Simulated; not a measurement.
# MgNbO3: what a guessed cell relaxes into, part 2 of 3

Aim: relax a trial structure of MgNbO3 and see where it ends.

DFT PBE, scalar-relativistic, plane waves, PAW. Earlier steps stand in the parts before.

**3. Rough relaxation on the coarse mesh**

Contents of input.yaml:

```yaml
crystal:
  lattice:
    - [3.28913681, 0.0, 0.0]
    - [-1.64456841, 2.84847604, 0.0]
    - [0.0, 0.0, 7.19963006]
  atoms:
    - { symbol: Mg, position: [0.0, 0.0, 0.37619251] }
    - { symbol: Nb, position: [0.0, 0.0, 0.91522679] }
    - { symbol: O, position: [0.5, 0.0, 0.10743376] }
    - { symbol: O, position: [0.0, 0.5, 0.10743376] }
    - { symbol: O, position: [0.5, 0.5, 0.10743376] }
basis:
  ecutwfc: 420
kpoints:
  mp_grid: { grid: [6, 6, 4] }
hamiltonian:
  xc: pbe
scf:
  occupations: { method: gaussian, width: 0.1 }
  lower_state_search: "off"
output:
  forces: true
  stress: true
  eigenvalues: true
relax:
  adjacent_minimum: "off"
  f_tol: 0.04
  max_steps: 70
  cell: { stress_tol: 0.4 }
```

Started as:

```bash
$ dft run input.yaml --threads 1 --pin off --max-ram 2560MiB --backend cpu --events-out ev --progress --plain --runs-dir out
```

Standard output:

```text
Warning: RAYON_NUM_THREADS=1 ignored (pool sized by the plan → 1); use --threads N
Engine: dft, x86_64-unknown-linux-gnu
Pseudopotentials: kind: paw
Pseudopotential: Mg, paw, valence charge 10, recommended cutoff 420 eV (normal), Mg.paw
Pseudopotential: Nb, paw, valence charge 13, recommended cutoff 420 eV (normal), Nb.paw
Pseudopotential: O, paw, valence charge 6, recommended cutoff 420 eV (normal), O.paw
Functional definition: PBE
  parameter kappa = 0.804
  parameter beta = 0.06672455060314922
  exchange = pbe_x(kappa = kappa, mu = beta*pi^2/3)
  correlation = pbe_c(beta = beta)
Crystal: 5 atoms, lattice volume = 67.454 Å³
Basis set: ecut = 420 eV, 1345 PW (Γ), exchange–correlation on 48×48×100 points (8 copies of the dense FFT grid, shifted against one another)
Bands: 26, of which v1, the nominal top of the filled ones, is band 21 counted from 1 (20 counted from 0)
Symmetry: 12 space group operations
Space group: P6mm (ITA 183), of the structure as read, at distance tolerance 4.1e-5 Å
k-points: 21 of 144 (time reversal used)
Non-local potential: Mg, projectors of the file, l = 0: 3, l = 1: 2, l = 2: 1
Non-local potential: Nb, projectors of the file, l = 0: 3, l = 1: 2, l = 2: 2, l = 3: 1
Non-local potential: O, projectors of the file, l = 0: 2, l = 1: 2, l = 2: 1
PAW form: soft (Blöchl's): semilocal exchange-correlation on the pseudo side does not see the compensation charge
PAW one-centre angular grid: Mg, 110 points (default); XC on 64 Gauss nodes
PAW one-centre angular grid: Nb, 590 points (default); XC on 64 Gauss nodes
PAW one-centre angular grid: O, 110 points (default); XC on 64 Gauss nodes
Initial density: superposition of atomic densities (neutral atoms: chi_scale 0, normalization atom), corrected by the library's trained network
Initial wavefunctions: pseudopotential atomic-orbital guess
Functional: x = pbe(κ = 0.804, μ = 0.2195149727645171), c = pbe(β = 0.06672455060314922)
SCF iter   1: F=—  HF=-8163.189522 eV  |F-HF|=—  |Δ(HF+E_count)|=         —  Δρ=1.46e-2  dr2=6.03e-1  ethr=1.77e-3  ⟨swp⟩=6.0  Hψ=2423  notcnv=0
preconditioner: auto → Resta (q_TF=auto, 2.511 Å⁻¹)  ε∞=6.7  [insulator: Δε(μ)=0.112 eV  Ē_g=8.788 eV  σ=0.100 eV  W_gap=0.57  n_scr=22 (ndim 8)  ℏωp=20.9 eV  f_vac=0.000  D(μ)=2.77/eV (n_scr^D=24)  ε∞_Penn≈6.7]
SCF iter   2: F=—  HF=-8163.123399 eV  |F-HF|=—  |Δ(HF+E_count)|=   6.61e-2  Δρ=7.20e-3  dr2=6.67e-2  ethr=1.47e-3  ⟨swp⟩=1.1  Hψ=716  notcnv=0  defer=2
SCF iter   3: F=—  HF=-8163.113557 eV  |F-HF|=—  |Δ(HF+E_count)|=   9.84e-3  Δρ=1.93e-3  dr2=3.18e-3  ethr=1.63e-4  ⟨swp⟩=2.1  Hψ=613  notcnv=0  defer=3
SCF iter   4: F=—  HF=-8163.113521 eV  |F-HF|=—  |Δ(HF+E_count)|=   3.53e-5  Δρ=5.62e-4  dr2=2.63e-4  ethr=7.77e-6  ⟨swp⟩=2.2  Hψ=726  notcnv=0  defer=3
SCF iter   5: F=—  HF=-8163.113547 eV  |F-HF|=—  |Δ(HF+E_count)|=   2.53e-5  Δρ=1.52e-4  dr2=2.45e-5  ethr=6.42e-7  ⟨swp⟩=2.1  Hψ=659  notcnv=0  defer=3
SCF iter   6: F=—  HF=-8163.113615 eV  |F-HF|=—  |Δ(HF+E_count)|=   6.82e-5  Δρ=3.82e-5  dr2=1.18e-6  ethr=5.97e-8  ⟨swp⟩=2.0  Hψ=752  notcnv=0  defer=6
SCF iter   7: F=-8163.113615 eV  HF=-8163.113615 eV  |F-HF|=1.16e-8  |Δ(HF+E_count)|=   3.77e-7  Δρ=9.16e-6  dr2=6.60e-8  ethr=2.44e-10  ⟨swp⟩=9.2  Hψ=2670  notcnv=0
SCF 1 converged in 7 iterations: F = -8163.113615 eV  dr2 = 6.60e-8
relax step   1: F+E_penalty+E_count = -8163.11361533 eV  Δ(F+E_penalty+E_count) = +0.000e0 eV  max|allowed force component| = 2.499e0 eV/Å  Δτ_max = 0.0000 Å  P = +50.246 GPa  Ω = 67.454 Å³  (7 SCF iters, dr2 threshold 1.00e-7 eV, accepted)
Crystal: 5 atoms, lattice volume = 73.683 Å³
Basis set: ecut = 420 eV, 1427 PW (Γ), exchange–correlation on 48×48×100 points (8 copies of the dense FFT grid, shifted against one another)
Initial density: handed on by an earlier stage of this run
Initial wavefunctions: those handed on with the density
SCF iter   1: F=—  HF=-8165.928878 eV  |F-HF|=—  |Δ(HF+E_count)|=         —  Δρ=3.08e-2  dr2=2.76e0  ethr=3.10e-3  ⟨swp⟩=8.2  Hψ=2631  notcnv=0
preconditioner: auto → Kerker (q_TF=auto, 2.474 Å⁻¹)  [metal: Δε(μ)=0.031 eV  Ē_g=8.380 eV  σ=0.100 eV  W_gap=0.17  n_scr=22 (ndim 8)  ℏωp=20.0 eV  f_vac=0.000  D(μ)=4.78/eV (n_scr^D=48)]
SCF iter   2: F=—  HF=-8165.771029 eV  |F-HF|=—  |Δ(HF+E_count)|=   1.58e-1  Δρ=1.85e-2  dr2=1.22e0  ethr=3.10e-3  ⟨swp⟩=1.4  Hψ=723  notcnv=0
SCF iter   3: F=—  HF=-8165.605428 eV  |F-HF|=—  |Δ(HF+E_count)|=   1.66e-1  Δρ=9.30e-3  dr2=2.42e-1  ethr=2.96e-3  ⟨swp⟩=2.3  Hψ=637  notcnv=0
SCF iter   4: F=—  HF=-8165.577160 eV  |F-HF|=—  |Δ(HF+E_count)|=   2.83e-2  Δρ=3.55e-3  dr2=1.01e-2  ethr=5.91e-4  ⟨swp⟩=1.9  Hψ=730  notcnv=0  defer=7
SCF iter   5: F=—  HF=-8165.575731 eV  |F-HF|=—  |Δ(HF+E_count)|=   1.43e-3  Δρ=1.24e-3  dr2=2.22e-3  ethr=2.47e-5  ⟨swp⟩=2.1  Hψ=733  notcnv=0  defer=7
SCF iter   6: F=—  HF=-8165.575547 eV  |F-HF|=—  |Δ(HF+E_count)|=   1.84e-4  Δρ=6.85e-4  dr2=5.97e-4  ethr=5.40e-6  ⟨swp⟩=1.9  Hψ=706  notcnv=0  defer=7
SCF iter   7: F=—  HF=-8165.575503 eV  |F-HF|=—  |Δ(HF+E_count)|=   4.42e-5  Δρ=1.18e-4  dr2=2.07e-5  ethr=1.46e-6  ⟨swp⟩=1.3  Hψ=547  notcnv=0  defer=7
SCF iter   8: F=—  HF=-8165.575577 eV  |F-HF|=—  |Δ(HF+E_count)|=   7.41e-5  Δρ=5.74e-5  dr2=6.63e-6  ethr=5.05e-8  ⟨swp⟩=2.0  Hψ=733  notcnv=0  defer=7
SCF iter   9: F=—  HF=-8165.575577 eV  |F-HF|=—  |Δ(HF+E_count)|=   4.29e-7  Δρ=2.63e-5  dr2=7.32e-7  ethr=1.62e-8  ⟨swp⟩=1.5  Hψ=556  notcnv=0  defer=7
SCF iter  10: F=-8165.575577 eV  HF=-8165.575577 eV  |F-HF|=8.05e-9  |Δ(HF+E_count)|=   8.99e-8  Δρ=3.44e-6  dr2=1.08e-8  ethr=1.22e-9  ⟨swp⟩=6.7  Hψ=1926  notcnv=0
SCF 2 converged in 10 iterations: F = -8165.575577 eV  dr2 = 1.08e-8
relax step   2: F+E_penalty+E_count = -8165.57557678 eV  Δ(F+E_penalty+E_count) = -2.462e0 eV  max|allowed force component| = 6.807e-1 eV/Å  Δτ_max = 0.0287 Å  P = +25.585 GPa  Ω = 73.683 Å³  energy of the carried Pulay correction = -1.834e-2 eV  (10 SCF iters, dr2 threshold 5.00e-7 eV, accepted)
Crystal: 5 atoms, lattice volume = 78.458 Å³
Basis set: ecut = 420 eV, 1523 PW (Γ), exchange–correlation on 48×48×100 points (8 copies of the dense FFT grid, shifted against one another)
SCF iter   1: F=—  HF=-8167.707334 eV  |F-HF|=—  |Δ(HF+E_count)|=         —  Δρ=2.98e-2  dr2=2.14e0  ethr=3.10e-3  ⟨swp⟩=7.9  Hψ=2622  notcnv=0
preconditioner: auto → Kerker (q_TF=auto, 2.449 Å⁻¹)  [metal: Δε(μ)=0.086 eV  Ē_g=7.871 eV  σ=0.100 eV  W_gap=0.40  n_scr=22 (ndim 8)  ℏωp=19.4 eV  f_vac=0.000  D(μ)=2.01/eV (n_scr^D=10)]
SCF iter   2: F=—  HF=-8167.525418 eV  |F-HF|=—  |Δ(HF+E_count)|=   1.82e-1  Δρ=1.75e-2  dr2=9.54e-1  ethr=3.10e-3  ⟨swp⟩=1.4  Hψ=722  notcnv=0
SCF iter   3: F=—  HF=-8167.384109 eV  |F-HF|=—  |Δ(HF+E_count)|=   1.41e-1  Δρ=7.64e-3  dr2=2.63e-2  ethr=2.33e-3  ⟨swp⟩=2.4  Hψ=779  notcnv=0  defer=2
SCF iter   4: F=—  HF=-8167.379332 eV  |F-HF|=—  |Δ(HF+E_count)|=   4.78e-3  Δρ=2.91e-3  dr2=1.38e-2  ethr=6.41e-5  ⟨swp⟩=2.7  Hψ=983  notcnv=0  defer=12
SCF iter   5: F=—  HF=-8167.378159 eV  |F-HF|=—  |Δ(HF+E_count)|=   1.17e-3  Δρ=9.32e-4  dr2=1.43e-3  ethr=3.37e-5  ⟨swp⟩=1.5  Hψ=545  notcnv=0  defer=12
SCF iter   6: F=—  HF=-8167.378041 eV  |F-HF|=—  |Δ(HF+E_count)|=   1.18e-4  Δρ=5.68e-4  dr2=5.00e-4  ethr=3.50e-6  ⟨swp⟩=2.0  Hψ=638  notcnv=0  defer=12
SCF iter   7: F=—  HF=-8167.378008 eV  |F-HF|=—  |Δ(HF+E_count)|=   3.28e-5  Δρ=2.24e-4  dr2=8.82e-5  ethr=1.22e-6  ⟨swp⟩=1.2  Hψ=542  notcnv=0  defer=12
SCF iter   8: F=—  HF=-8167.378000 eV  |F-HF|=—  |Δ(HF+E_count)|=   7.95e-6  Δρ=6.36e-5  dr2=2.71e-6  ethr=2.15e-7  ⟨swp⟩=1.8  Hψ=563  notcnv=0  defer=12
SCF iter   9: F=-8167.377999 eV  HF=-8167.378000 eV  |F-HF|=1.44e-7  |Δ(HF+E_count)|=   8.31e-7  Δρ=1.96e-5  dr2=3.59e-7  ethr=1.22e-9  ⟨swp⟩=7.7  Hψ=2351  notcnv=0
SCF 3 converged in 9 iterations: F = -8167.377999 eV  dr2 = 3.59e-7
relax step   3: F+E_penalty+E_count = -8167.37799948 eV  Δ(F+E_penalty+E_count) = -1.802e0 eV  max|allowed force component| = 2.596e0 eV/Å  Δτ_max = 0.0340 Å  P = +10.950 GPa  Ω = 78.458 Å³  energy of the carried Pulay correction = -3.134e-2 eV  (9 SCF iters, dr2 threshold 5.00e-7 eV, accepted)
[... from here on, the SCF cycles and remarks between the steps are left out ...]
relax step   4: F+E_penalty+E_count = -8169.03685956 eV  Δ(F+E_penalty+E_count) = -1.659e0 eV  max|allowed force component| = 2.665e0 eV/Å  Δτ_max = 0.0693 Å  P = +1.903 GPa  Ω = 81.082 Å³  energy of the carried Pulay correction = -3.813e-2 eV  (9 SCF iters, dr2 threshold 5.00e-7 eV, accepted)
relax step   5: F+E_penalty+E_count = -8170.11765158 eV  Δ(F+E_penalty+E_count) = -1.081e0 eV  max|allowed force component| = 1.971e0 eV/Å  Δτ_max = 0.0602 Å  P = -1.057 GPa  Ω = 80.653 Å³  energy of the carried Pulay correction = -3.703e-2 eV  (9 SCF iters, dr2 threshold 5.00e-7 eV, accepted)
relax step   6: F+E_penalty+E_count = -8170.74071915 eV  Δ(F+E_penalty+E_count) = -6.231e-1 eV  max|allowed force component| = 1.016e0 eV/Å  Δτ_max = 0.0681 Å  P = -1.849 GPa  Ω = 78.575 Å³  energy of the carried Pulay correction = -3.164e-2 eV  (7 SCF iters, dr2 threshold 5.00e-7 eV, accepted)
relax step   7: F+E_penalty+E_count = -8171.04497169 eV  Δ(F+E_penalty+E_count) = -3.043e-1 eV  max|allowed force component| = 4.977e-1 eV/Å  Δτ_max = 0.1497 Å  P = -0.238 GPa  Ω = 74.442 Å³  energy of the carried Pulay correction = -2.046e-2 eV  (7 SCF iters, dr2 threshold 5.00e-7 eV, accepted)
relax step   8: F+E_penalty+E_count = -8171.07645722 eV  Δ(F+E_penalty+E_count) = -3.149e-2 eV  max|allowed force component| = 3.670e-1 eV/Å  Δτ_max = 0.0726 Å  P = +0.820 GPa  Ω = 73.772 Å³  energy of the carried Pulay correction = -1.859e-2 eV  (6 SCF iters, dr2 threshold 5.00e-7 eV, accepted)
relax step   9: F+E_penalty+E_count = -8171.08836934 eV  Δ(F+E_penalty+E_count) = -1.191e-2 eV  max|allowed force component| = 8.851e-2 eV/Å  Δτ_max = 0.0339 Å  P = -0.222 GPa  Ω = 75.235 Å³  energy of the carried Pulay correction = -2.266e-2 eV  (6 SCF iters, dr2 threshold 5.00e-7 eV, accepted)
relax step  10: F+E_penalty+E_count = -8171.09234285 eV  Δ(F+E_penalty+E_count) = -3.974e-3 eV  max|allowed force component| = 1.315e-1 eV/Å  Δτ_max = 0.0364 Å  P = +0.123 GPa  Ω = 75.722 Å³  energy of the carried Pulay correction = -2.399e-2 eV  (7 SCF iters, dr2 threshold 5.00e-7 eV, accepted)
relax step  11: F+E_penalty+E_count = -8171.11889823 eV  Δ(F+E_penalty+E_count) = -2.656e-2 eV  max|allowed force component| = 6.503e-1 eV/Å  Δτ_max = 0.1093 Å  P = +0.406 GPa  Ω = 77.911 Å³  energy of the carried Pulay correction = -2.989e-2 eV  (7 SCF iters, dr2 threshold 5.00e-7 eV, accepted)
relax step  12: F+E_penalty+E_count = -8171.35514514 eV  Δ(F+E_penalty+E_count) = -2.362e-1 eV  max|allowed force component| = 2.248e0 eV/Å  Δτ_max = 0.1978 Å  P = +0.697 GPa  Ω = 82.357 Å³  energy of the carried Pulay correction = -4.134e-2 eV  (9 SCF iters, dr2 threshold 5.00e-7 eV, accepted)
relax step  13: F+E_penalty+E_count = -8171.86972861 eV  Δ(F+E_penalty+E_count) = -5.146e-1 eV  max|allowed force component| = 1.705e0 eV/Å  Δτ_max = 0.1941 Å  P = +0.009 GPa  Ω = 86.124 Å³  energy of the carried Pulay correction = -5.054e-2 eV  (7 SCF iters, dr2 threshold 5.00e-7 eV, accepted)
relax step  14: F+E_penalty+E_count = -8172.01245241 eV  Δ(F+E_penalty+E_count) = -1.427e-1 eV  max|allowed force component| = 7.240e-1 eV/Å  Δτ_max = 0.1947 Å  P = -1.101 GPa  Ω = 87.901 Å³  energy of the carried Pulay correction = -5.472e-2 eV  (6 SCF iters, dr2 threshold 5.00e-7 eV, accepted)
relax step  15: F+E_penalty+E_count = -8172.04755509 eV  Δ(F+E_penalty+E_count) = -3.510e-2 eV  max|allowed force component| = 7.627e-3 eV/Å  Δτ_max = 0.0794 Å  P = +1.330 GPa  Ω = 85.515 Å³  energy of the carried Pulay correction = -4.908e-2 eV  (6 SCF iters, dr2 threshold 5.00e-7 eV, accepted)
relax step  16: F+E_penalty+E_count = -8172.04783804 eV  Δ(F+E_penalty+E_count) = -2.830e-4 eV  max|allowed force component| = 9.217e-4 eV/Å  Δτ_max = 0.0026 Å  P = -0.028 GPa  Ω = 86.637 Å³  energy of the carried Pulay correction = -5.175e-2 eV  (4 SCF iters, dr2 threshold 5.00e-7 eV, accepted)
relax step  17: F+E_penalty+E_count = -8173.00497102 eV  Δ(F+E_penalty+E_count) = -9.571e-1 eV  max|allowed force component| = 7.730e-4 eV/Å  Δτ_max = 0.0000 Å  P = +10.329 GPa  Ω = 86.637 Å³  stress off target by 1.49e1 GPa  SCF on the basis re-selected at this cell (its energy is not comparable with the rows above)  (7 SCF iters)
relax step  18: F+E_penalty+E_count = -8173.18738475 eV  Δ(F+E_penalty+E_count) = -1.824e-1 eV  max|allowed force component| = 1.729e-2 eV/Å  Δτ_max = 0.0056 Å  P = +4.555 GPa  Ω = 89.949 Å³  energy of the carried Pulay correction = -9.511e-3 eV  (6 SCF iters, dr2 threshold 5.00e-7 eV, accepted)
relax step  19: F+E_penalty+E_count = -8173.23766978 eV  Δ(F+E_penalty+E_count) = -5.029e-2 eV  max|allowed force component| = 1.274e-2 eV/Å  Δτ_max = 0.0071 Å  P = +0.581 GPa  Ω = 92.255 Å³  energy of the carried Pulay correction = -1.783e-2 eV  (6 SCF iters, dr2 threshold 5.00e-7 eV, accepted)
relax step  20: F+E_penalty+E_count = -8173.23820881 eV  Δ(F+E_penalty+E_count) = -5.390e-4 eV  max|allowed force component| = 4.304e-3 eV/Å  Δτ_max = 0.0017 Å  P = +0.041 GPa  Ω = 92.475 Å³  energy of the carried Pulay correction = -1.866e-2 eV  (5 SCF iters, dr2 threshold 5.00e-7 eV, accepted)
Basis set: ecut = 420 eV, 1779 PW (Γ), exchange–correlation on 60×60×90 points (8 copies of the dense FFT grid, shifted against one another)
iter 1 solved again at ethr=2.34e-7 eV; its pass at ethr=3.10e-3 eV (dr2=9.60e-5 eV) is discarded
SCF iter   1: F=—  HF=-8173.258632 eV  |F-HF|=—  |Δ(HF+E_count)|=         —  Δρ=6.17e-4  dr2=1.11e-4  ethr=2.34e-7  ⟨swp⟩=3.1  Hψ=3939  notcnv=0
preconditioner: auto → LDOS  [metal: Δε(μ)=0.033 eV  Ē_g=8.568 eV  σ=0.100 eV  W_gap=0.18  n_scr=22 (ndim 8)  ℏωp=18.9 eV  f_vac=0.109  D(μ)=5.30/eV (n_scr^D=54)  β→1.0]
SCF iter   2: F=—  HF=-8173.259020 eV  |F-HF|=—  |Δ(HF+E_count)|=   3.88e-4  Δρ=3.42e-4  dr2=1.14e-4  ethr=2.34e-7  ⟨swp⟩=2.0  Hψ=799  notcnv=0
SCF iter   3: F=—  HF=-8173.259011 eV  |F-HF|=—  |Δ(HF+E_count)|=   9.67e-6  Δρ=5.25e-5  dr2=1.69e-6  ethr=2.34e-7  ⟨swp⟩=1.3  Hψ=552  notcnv=0
SCF iter   4: F=—  HF=-8173.259001 eV  |F-HF|=—  |Δ(HF+E_count)|=   9.62e-6  Δρ=2.90e-5  dr2=1.00e-6  ethr=4.12e-9  ⟨swp⟩=2.3  Hψ=849  notcnv=0
SCF iter   5: F=—  HF=-8173.259001 eV  |F-HF|=—  |Δ(HF+E_count)|=   7.63e-8  Δρ=4.55e-6  dr2=1.76e-8  ethr=2.45e-9  ⟨swp⟩=1.8  Hψ=566  notcnv=0
SCF iter   6: F=-8173.259001 eV  HF=-8173.259001 eV  |F-HF|=1.26e-10  |Δ(HF+E_count)|=   6.26e-9  Δρ=4.41e-7  dr2=6.84e-11  ethr=7.80e-12  ⟨swp⟩=4.9  Hψ=1878  notcnv=0
SCF 21 converged in 6 iterations: F = -8173.259001 eV  dr2 = 6.84e-11
relax step  21: F+E_penalty+E_count = -8173.25900114 eV  Δ(F+E_penalty+E_count) = -2.079e-2 eV  max|allowed force component| = 4.506e-3 eV/Å  Δτ_max = 0.0000 Å  P = +0.107 GPa  Ω = 92.475 Å³  stress off target by 2.13e-1 GPa  SCF on the basis re-selected at this cell (its energy is not comparable with the rows above)  (6 SCF iters)
basis re-selected at this cell: Δ(F+E_penalty+E_count) = -2.079e-2 eV, ΔP = +0.066 GPa vs the last step (what re-selecting the basis moved, of the pressure what is left beyond the Pulay correction that the steps carried, after the strain that the cell walked since its last selection, with what the two solves' SCF thresholds leave and, on support functions, any second-order correction that the steps lacked; it is no measure of the basis error at this ecutwfc). The dense FFT grid was sized anew with the basis: this SCF ran on 30×30×45 points, the steps before it on 27×27×45, so part of this shift can come from that change (see relax.cell in the input reference). This SCF's stress stands 2.13e-1 GPa from its target on what of the cell is left free (relax.cell.stress_tol is 4.00e-1 GPa) and its largest allowed force component is 4.51e-3 eV/Å (relax.f_tol is 4.00e-2 eV/Å): within both
SCF converged after 6 iterations
Free energy (F): -8173.259001 eV
Harris-Foulkes:  -8173.259001 eV  (|F-HF|=1.26e-10)
Internal energy: -8173.232571 eV  (E = F + TS)
E sigma→0 (E₀):  -8173.245786 eV
Entropy (-TS):   -0.026431 eV (-5.286 meV/atom)
Fermi energy:    5.965762 eV
--- Per-component energies (eV) ---
  E_band       = -670.671970
  E_kinetic    = 981.995983
  E_local      = -5107.783924  (includes V_loc(G=0)·N_el)
  E_nonlocal   = 358.176006
  E_hartree    = 1931.129451
  E_xc         = -420.408293
  E_vxc        = -525.502797  (∫ρ·V_xc dr)
  E_paw        = -3836.889987  (= ΣΔE_a)
  E_vpaw       = -239.823298  (= ΣTr[D̂ρ^β])
  E_aug_tail   = 0.007087  (compensation charges beyond the density's cutoff)
  E_ewald      = -2079.458893
  E_smearing   = -0.026431  (= −TS)
  E_closure    = 0.000000  (closes the sum)
  Σ components = -8173.259001   (vs F -8173.259001, Δ=0.00e0)
--- Forces (eV/Å), atoms counted from 1 ---
  atom   1  Mg    -0.00000000     0.00000000    -0.00205594
  atom   2  Nb     0.00000000     0.00000000     0.00450523
  atom   3  O      0.00000000     0.00000000    -0.00081767
  atom   4  O      0.00000000     0.00000000    -0.00081767
  atom   5  O      0.00000000     0.00000000    -0.00081767
  max |Σ_I F_I| component: 3.72e-6 eV/Å
--- Stress (GPa, compression-positive) ---
        0.212727       0.000000       0.000000
       -0.000000       0.212727       0.000000
        0.000000       0.000000      -0.104787
  P = ⅓ Tr σ = 0.1069 GPa (1.069 kbar)
--- Band table (eV; the first three rows and the last of 21) ---
  k-point 0: bands = ["-70.7685", "-50.6159", "-37.5567", "-37.5567", "-37.4746", "-26.7498", "-26.7498", "-26.5090", "-15.2475", "-11.8188", "-11.8188", "-1.9546", "0.2736", "0.3915", "0.3915", "2.1028", "3.4257", "3.4257", "4.2590", "5.7034", "5.7034", "6.7911", "6.8453", "6.8453", "8.0840", "8.1397"]
  k-point 1: bands = ["-70.7685", "-50.6160", "-37.5567", "-37.5567", "-37.4745", "-26.7498", "-26.7498", "-26.5093", "-15.2473", "-11.8187", "-11.8187", "-1.9542", "0.1385", "0.3920", "0.3920", "2.6184", "3.4229", "3.4229", "4.2590", "5.4963", "5.6858", "5.6858", "6.8451", "6.8451", "8.1407", "8.1407"]
  k-point 2: bands = ["-70.7685", "-50.6160", "-37.5567", "-37.5567", "-37.4744", "-26.7498", "-26.7498", "-26.5096", "-15.2471", "-11.8187", "-11.8187", "-1.9543", "0.0316", "0.3921", "0.3921", "3.4190", "3.4190", "3.6374", "4.1072", "4.2587", "5.6686", "5.6686", "6.8449", "6.8449", "8.1417", "8.1417"]
  k-point 20: bands = ["-70.7685", "-50.6133", "-37.5571", "-37.5571", "-37.4743", "-26.8524", "-26.8524", "-26.5031", "-13.1748", "-13.1748", "-11.7253", "-0.7234", "-0.7234", "-0.6184", "0.8223", "0.8223", "3.0293", "3.0293", "3.1541", "4.7873", "5.5034", "5.6746", "7.3619", "7.3619", "8.0812", "8.0812"]
--- Relaxed structure (19 steps of the walk, 19 accepted, 2 SCFs on fresh bases) ---
  F+E_penalty+E_count = -8173.25900114 eV   max|allowed force component| = 4.506e-3 eV/Å   (the final SCF, on the basis selected at the relaxed cell)
  cell:  # Å, volume = 92.4753 Å³
    - [4.17126799329495, 3.6609645022843965e-9, -4.772223402771361e-33]
    - [-2.0856339998179636, 3.6124240463558817, 8.19234020009604e-33]
    - [-1.0445975663049777e-32, 1.4675460374447649e-32, 6.137042075860023]
  atoms:
    - { symbol: Mg, position: [8.374793747304259e-34, 9.440063177728685e-34, 0.5228031055105649] }
    - { symbol: Nb, position: [-1.545144632507801e-33, -2.2207584000170388e-33, 1.0227043838685197] }
    - { symbol: O, position: [0.5, -9.237181605278906e-35, 0.022737696873638386] }
    - { symbol: O, position: [-5.551115123125783e-17, 0.49999999999999994, 0.022737696873638386] }
    - { symbol: O, position: [0.49999999999999994, 0.49999999999999994, 0.022737696873638403] }
```

Wall time 98 s (1 thread of Intel Xeon Platinum 8488C (Sapphire Rapids), shared host); peak memory 0.43 GiB.

The steps of the relaxation:

```csv
step,E - E(step 1) (eV/cell),largest force component (eV/Å),pressure (GPa),volume (Å³)
1,0.0000,2.4988,50.25,67.45
2,-2.4620,0.6807,25.59,73.68
3,-4.2644,2.5964,10.95,78.46
4,-5.9232,2.6648,1.90,81.08
5,-7.0040,1.9710,-1.06,80.65
6,-7.6271,1.0160,-1.85,78.57
7,-7.9314,0.4977,-0.24,74.44
8,-7.9628,0.3670,0.82,73.77
9,-7.9748,0.0885,-0.22,75.23
10,-7.9787,0.1315,0.12,75.72
11,-8.0053,0.6503,0.41,77.91
12,-8.2415,2.2481,0.70,82.36
13,-8.7561,1.7050,0.01,86.12
14,-8.8988,0.7240,-1.10,87.90
15,-8.9339,0.0076,1.33,85.51
16,-8.9342,0.0009,-0.03,86.64
17,-9.8914,0.0008,10.33,86.64
18,-10.0738,0.0173,4.55,89.95
19,-10.1241,0.0127,0.58,92.25
20,-10.1246,0.0043,0.04,92.48
21,-10.1454,0.0045,0.11,92.48
```

Step 1 is the start. Steps 17, 21 each repeat the geometry before them on a plane-wave basis chosen anew, so the energy can jump there without any move.

|  | before | after | change |
| --- | --- | --- | --- |
| a (Å) | 3.289 | 4.171 | +26.8 % |
| b (Å) | 3.289 | 4.171 | +26.8 % |
| c (Å) | 7.200 | 6.137 | -14.8 % |
| volume (Å³/atom) | 13.49 | 18.50 | +37.1 % |
| shortest distance (Å) | 1.645 | 2.086 | +26.8 % |
| space group (0.01 Å) | P6mm | P6/mmm | changed |

The run keeps the 12 symmetry operations of the start, so it could not have lowered the symmetry.

(Part 2 of 3 ends here.)
